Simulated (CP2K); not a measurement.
# PM6 run of GaH3Cl− (SMILES [H][Ga-]([H])([H])[Cl])

What is the energy difference between two shapes of GaH3Cl− at PM6? 

The results are computed with CP2K 2026.2.

3 further runs of the same task are left out: 2 that didn't finish, 1 set aside as unsound or not needed.

### Step 1. Starting point

GaH3Cl−: 5 atoms, total charge -1, spin state singlet. As SMILES, `[H][Ga-]([H])([H])[Cl]`. Geometry: a GFN2-xTB relaxation, a rough one for these elements and not checked as a minimum.

Bond lengths: Ga1–Cl2 2.091 Å, Ga1–H3 1.572 Å, Ga1–H4 1.573 Å, Ga1–H5 1.572 Å. Angles: Cl2–Ga1–H3 109.8°, Cl2–Ga1–H4 109.1°, Cl2–Ga1–H5 109.3°, H3–Ga1–H4 109.5°, H3–Ga1–H5 109.7°, H4–Ga1–H5 109.4°.

### Step 2. Energy and forces at PM6

Input file calc.inp:

```
&GLOBAL
    PROJECT calc
    RUN_TYPE ENERGY_FORCE
    PRINT_LEVEL MEDIUM
&END

&FORCE_EVAL
    METHOD Quickstep
    &DFT
        CHARGE -1
        MULTIPLICITY 1
        &QS
            METHOD PM6
            EPS_DEFAULT 1.0E-10
            &SE
                &COULOMB
                    CUTOFF [angstrom] 50
                    RC_RANGE [angstrom] 0
                &END
                &EXCHANGE
                    CUTOFF [angstrom] 50
                    RC_RANGE [angstrom] 0
                &END
            &END
        &END
        &POISSON
            PERIODIC NONE
            POISSON_SOLVER ANALYTIC
        &END
        &SCF
            SCF_GUESS ATOMIC
            EPS_SCF 1.0E-07
            MAX_SCF 150
            ADDED_MOS 8
            &DIAGONALIZATION
                ALGORITHM STANDARD
            &END
            &MIXING
                METHOD DIRECT_P_MIXING
                ALPHA 0.4
            &END
        &END
        &PRINT
            &MOMENTS
                PERIODIC F
                REFERENCE COM
                MAX_MOMENT 1
            &END
            &MO ON
                ENERGIES T
                OCCUPATION_NUMBERS T
                NDIGITS 6
                &EACH
                    QS_SCF 0
                &END
                ADD_LAST NUMERIC
            &END
            &HIRSHFELD OFF
            &END
        &END
    &END
    &SUBSYS
        &CELL
            ABC [angstrom] 12.2 12.6 12.6
            PERIODIC NONE
        &END
        &COORD
            Ga     0.002750    -0.000930    -0.104610
            Cl     0.007540    -0.017830     1.986020
            H      1.480820     0.011930    -0.640690
            H     -0.748550     1.287050    -0.607140
            H     -0.742550    -1.280220    -0.633580
        &END
        &TOPOLOGY
            &CENTER_COORDINATES
            &END
        &END
    &END
    &PRINT
        &FORCES ON
        &END
    &END
&END
```

Command:

```sh
$ OMP_NUM_THREADS=1 cp2k.psmp -i calc.inp > calc.out 2>&1
```

Output:

```text
CP2K| version string:                                       CP2K version 2026.2
 CP2K| Input file name                                                  calc.inp

 GLOBAL| Basis set file name                                           BASIS_SET
 GLOBAL| Potential file name                                           POTENTIAL
 GLOBAL| Coordinate file name                                      __STD_INPUT__
 GLOBAL| Method name                                                        CP2K
 GLOBAL| Project name                                                       calc
 GLOBAL| Run type                                                   ENERGY_FORCE
 GLOBAL| FFT library                                                       FFTW3
 GLOBAL| Diagonalization library                                       ScaLAPACK
 GLOBAL| Global print level                                               MEDIUM
 GLOBAL| Total number of message passing processes                             1
 GLOBAL| Number of threads for this process                                    1
 GLOBAL| CPU model name                          Intel(R) Xeon(R) Platinum 8488C

 CELL| Volume [angstrom^3]:                                          1936.872000
 CELL| Vector a [angstrom]:      12.200     0.000     0.000   |a| =    12.200000
 CELL| Vector b [angstrom]:       0.000    12.600     0.000   |b| =    12.600000
 CELL| Vector c [angstrom]:       0.000     0.000    12.600   |c| =    12.600000
 CELL| Angle (b,c), alpha [degree]:                                    90.000000
 CELL| Angle (a,c), beta  [degree]:                                    90.000000
 CELL| Angle (a,b), gamma [degree]:                                    90.000000
 CELL| Numerically orthorhombic:                                             YES
 CELL| Periodicity                                                          NONE

 GENERATE|  Preliminary Number of Bonds generated:                             0
 GENERATE|  Achieved consistency in connectivity generation.

                                   2008 - 2015

 SEMIEMPIRICAL|                             Coulomb Integral cutoff/taper values
 SEMIEMPIRICAL| Cutoff [a.u.]                                             94.486
 SEMIEMPIRICAL| Taper  [a.u.]                                             94.486
 SEMIEMPIRICAL| Range  [a.u.]                                              0.000

 SEMIEMPIRICAL|                            Exchange Integral cutoff/taper values
 SEMIEMPIRICAL| Cutoff [a.u.]                                             94.486
 SEMIEMPIRICAL| Taper  [a.u.]                                             94.486
 SEMIEMPIRICAL| Range  [a.u.]                                              0.000

 ATOMIC KIND INFORMATION

  1. Atomic kind: Ga                                    Number of atoms:       1

     Orbital Basis Set                                            Gallium_STO-6G

       Number of orbital shell sets:                                           2
       Number of orbital shells:                                               2
       Number of primitive Cartesian functions:                               12
       Number of Cartesian basis functions:                                    4
       Number of spherical basis functions:                                    4
       Norm type:                                                              2

     AE Potential information for                                        Gallium
       Gaussian exponent of the core charge distribution:               1.259763
       Electronic configuration (s p d ...):                       2   1   0   0

  2. Atomic kind: Cl                                    Number of atoms:       1

     Orbital Basis Set                                           Chlorine_STO-6G

       Number of orbital shell sets:                                           3
       Number of orbital shells:                                               3
       Number of primitive Cartesian functions:                               18
       Number of Cartesian basis functions:                                   10
       Number of spherical basis functions:                                    9
       Norm type:                                                              2

     AE Potential information for                                       Chlorine
       Gaussian exponent of the core charge distribution:               2.040608
       Electronic configuration (s p d ...):                       2   5   0   0

  3. Atomic kind: H                                     Number of atoms:       3

     Orbital Basis Set                                           Hydrogen_STO-6G

       Number of orbital shell sets:                                           1
       Number of orbital shells:                                               1
       Number of primitive Cartesian functions:                                6
       Number of Cartesian basis functions:                                    1
       Number of spherical basis functions:                                    1
       Norm type:                                                              2

     AE Potential information for                                       Hydrogen
       Gaussian exponent of the core charge distribution:              12.500000
       Electronic configuration (s p d ...):                       1   0   0   0

 MOLECULE KIND INFORMATION

 All atoms are their own molecule, skipping detailed information

 TOTAL NUMBERS AND MAXIMUM NUMBERS

  Total number of            - Atomic kinds:                                   3
                             - Atoms:                                          5
                             - Shell sets:                                     8
                             - Shells:                                         8
                             - Primitive Cartesian functions:                 48
                             - Cartesian basis functions:                     17
                             - Spherical basis functions:                     16

  Maximum angular momentum of the orbital basis functions:                     2

 MODULE QUICKSTEP: ATOMIC COORDINATES IN ANGSTROM

   Atom Kind Element         X             Y             Z       Z(eff)     Mass
      1    1 Ga   31      5.736615      6.295655      5.522725   3.0000  69.7230
      2    2 Cl   17      5.741405      6.278755      7.613355   7.0000  35.4530
      3    3 H     1      7.214685      6.308515      4.986645   1.0000   1.0079
      4    3 H     1      4.985315      7.583635      5.020195   1.0000   1.0079
      5    3 H     1      4.991315      5.016365      4.993755   1.0000   1.0079

 SCF PARAMETERS         Density guess:                                    ATOMIC
                        --------------------------------------------------------
                        max_scf:                                             150
                        max_scf_history:                                       0
                        max_diis:                                              4
                        --------------------------------------------------------
                        eps_scf:                                        1.00E-07
                        eps_scf_history:                                0.00E+00
                        eps_diis:                                       1.00E-01
                        eps_eigval:                                     1.00E-05
                        --------------------------------------------------------
                        level_shift [a.u.]:                             0.000000
                        added MOs                                         8    0
                        --------------------------------------------------------
                        Mixing method:                           DIRECT_P_MIXING
                        --------------------------------------------------------
                        No outer SCF

 PW_GRID| Information for grid number                                          1
 PW_GRID| Cutoff [a.u.]                                                      1.0
 PW_GRID| spherical cutoff:                                                   NO
 PW_GRID|   Bounds   1             -6       5                Points:          12
 PW_GRID|   Bounds   2             -6       5                Points:          12
 PW_GRID|   Bounds   3             -6       5                Points:          12
 PW_GRID| Volume element (a.u.^3)   7.564         Volume (a.u.^3)     13070.6603
 PW_GRID| Grid span                                                    FULLSPACE

 POISSON| Solver                                                        ANALYTIC
 POISSON| Periodicity                                                       NONE

 Extrapolation method: initial_guess

 Number of electrons:                                                         14
 Number of occupied orbitals:                                                  7
 Number of molecular orbitals:                                                15

 Number of orbital functions:                                                 16
 Number of independent orbital functions:                                     16

 SCF WAVEFUNCTION OPTIMIZATION

  Step     Update method      Time    Convergence         Total energy    Change
  ------------------------------------------------------------------------------
     1 P_Mix/Diag. 0.40E+00    0.0     0.85437059        -9.9369711235 -9.94E+00
     2 P_Mix/Diag. 0.40E+00    0.0     0.50432288       -11.0900479423 -1.15E+00
     3 P_Mix/Diag. 0.40E+00    0.0     0.29755376       -11.8674444527 -7.77E-01
     4 P_Mix/Diag. 0.40E+00    0.0     0.18054540       -12.3670297402 -5.00E-01
     5 P_Mix/Diag. 0.40E+00    0.0     0.10925654       -12.6795964455 -3.13E-01
     6 P_Mix/Diag. 0.40E+00    0.0     0.06591843       -12.8721747153 -1.93E-01
     7 DIIS/Diag.  0.57E-02    0.0     0.10051253       -12.9897677565 -1.18E-01
     8 P_Mix/Diag. 0.40E+00    0.0     0.00307314       -13.1706080644 -1.81E-01
     9 DIIS/Diag.  0.34E-03    0.0     0.00378618       -13.1706105475 -2.48E-06
    10 DIIS/Diag.  0.46E-03    0.0     0.00044816       -13.1706178936 -7.35E-06
    11 DIIS/Diag.  0.49E-03    0.0     0.00215752       -13.1706177291  1.65E-07
    12 DIIS/Diag.  0.98E-03    0.0     0.00061751       -13.1706146372  3.09E-06
    13 DIIS/Diag.  0.83E-03    0.0     0.00340126       -13.1706157750 -1.14E-06
    14 DIIS/Diag.  0.25E-04    0.0     0.00009693       -13.1706185093 -2.73E-06
    15 DIIS/Diag.  0.14E-05    0.0     0.00000717       -13.1706185140 -4.72E-09
    16 DIIS/Diag.  0.13E-06    0.0     0.00000050       -13.1706185140 -1.82E-11
    17 DIIS/Diag.  0.29E-07    0.0     0.00000003       -13.1706185140 -1.10E-13

  *** SCF run converged in    17 steps ***

  Core-core repulsion energy [eV]:                            311.05629672625901
  Core Hamiltonian energy [eV]:                              -572.23352161791479
  Two-electron integral energy [eV]:                         -194.42706224393970
  Electronic energy [eV]:                                    -669.44705273988461

  Total energy [eV]:                                         -358.39075601362561

  Atomic reference energy [eV]:                               354.70807461507542
  Heat of formation [kcal/mol]:                               -84.92465726947520

 MO| EIGENVALUES AND OCCUPATION NUMBERS
 MO|
 MO|  Index      Eigenvalue [a.u.]        Eigenvalue [eV]             Occupation
 MO|      1              -0.748174             -20.358844               2.000000
 MO|      2              -0.486760             -13.245414               2.000000
 MO|      3              -0.267738              -7.285520               2.000000
 MO|      4              -0.261062              -7.103862               2.000000
 MO|      5              -0.260725              -7.094696               2.000000
 MO|      6              -0.172557              -4.695511               2.000000
 MO|      7              -0.172276              -4.687878               2.000000
 MO|      8               0.245745               6.687064               0.000000
 MO|      9               0.359157               9.773169               0.000000
 MO|     10               0.359632               9.786095               0.000000
 MO|     11               0.361353               9.832904               0.000000
 MO|     12               3.573951              97.252157               0.000000
 MO|     13               3.573952              97.252173               0.000000
 MO|     14               3.586206              97.585616               0.000000
 MO|     15               3.586208              97.585691               0.000000
 MO| Sum:                                                              14.000000
 MO| E(Fermi):           -0.172276 a.u.         -4.687878 eV
 MO| Band gap:            0.418021 a.u.         11.374942 eV

 POPULATION ANALYSIS

  # Atom   Element   Kind        Atomic population                    Net charge
       1      Ga        1                 4.138942                     -1.138942
       2      Cl        2                 7.288144                     -0.288144
       3      H         3                 0.857196                      0.142804
       4      H         3                 0.858174                      0.141826
       5      H         3                 0.857544                      0.142456
 # Total charge                          14.000000                     -1.000000

 SE_DIPOLE| Dipole type                                             non-periodic
 SE_DIPOLE| Moment [a.u.]           0.00196536      -0.00218713       0.13637729
 SE_DIPOLE| Moment [Debye]          0.00499545      -0.00555913       0.34663647
 SE_DIPOLE| Derivative [a.u.]       0.00000000       0.00000000       0.00000000

 ENERGY| Total FORCE_EVAL ( QS ) energy [hartree]            -13.170618514033237

 FORCES| Atomic forces [hartree/bohr]
 FORCES|   Atom     x               y               z               |f|
 FORCES|      1 -1.01384758E-03  1.41722910E-03 -9.73735582E-02   9.73891486E-02
 FORCES|      2  3.69870727E-04 -5.25237088E-04  5.53564518E-02   5.53601791E-02
 FORCES|      3 -2.55476213E-02 -3.89407132E-04  1.44346878E-02   2.93460867E-02
 FORCES|      4  1.31550797E-02 -2.24515082E-02  1.35625457E-02   2.93439770E-02
 FORCES|      5  1.30365184E-02  2.19489233E-02  1.40198729E-02   2.91249529E-02
 FORCES| Sum    -4.85722573E-17 -6.24500451E-17  2.77555756E-17
 FORCES| Total atomic force                                       8.38429740E-17

 MEMORY| Estimated peak process memory [MiB]                                 187

 -------------------------------------------------------------------------------
 ----                             MULTIGRID INFO                            ----
 -------------------------------------------------------------------------------
 total grid count     :          1332              cutoff [a.u.]            1.00

 -------------------------------------------------------------------------------
 -                                                                             -
 -                                T I M I N G                                  -
 -                                                                             -
 -------------------------------------------------------------------------------
 SUBROUTINE                       CALLS  ASD         SELF TIME        TOTAL TIME
                                MAXIMUM       AVERAGE  MAXIMUM  AVERAGE  MAXIMUM
 CP2K                                 1  1.0    0.006    0.006    0.061    0.061
 qs_forces                            1  2.0    0.000    0.000    0.047    0.047
 qs_energies                          1  3.0    0.000    0.000    0.045    0.045
 scf_env_do_scf                       1  4.0    0.000    0.000    0.043    0.043
 scf_env_do_scf_inner_loop           17  5.0    0.001    0.001    0.043    0.043
 qs_scf_new_mos                      17  6.0    0.000    0.000    0.032    0.032
 calculate_dm_sparse                 17  7.0    0.000    0.000    0.018    0.018
 cp_dbcsr_plus_fm_fm_t               17  8.0    0.000    0.000    0.018    0.018
 dbcsr_multiply_generic              17  9.0    0.001    0.001    0.013    0.013
 rebuild_ks_matrix                   18  6.8    0.000    0.000    0.008    0.008
 build_se_fock_matrix                18  7.8    0.000    0.000    0.008    0.008
 qs_ks_update_qs_env                 17  6.0    0.000    0.000    0.008    0.008
 make_m2s                            34 10.0    0.001    0.001    0.007    0.007
 build_fock_matrix_coulomb           18  8.8    0.001    0.001    0.006    0.006
 dbcsr_complete_redistribute         51  9.3    0.002    0.002    0.006    0.006
 -------------------------------------------------------------------------------

 -------------------------------------------------------------------------------
```

Run time: 1.1 s. Hardware: 1 thread of Intel Xeon Platinum 8488C (Sapphire Rapids), shared host; peak memory 0.18 GiB.

[end of part 1 of 2]
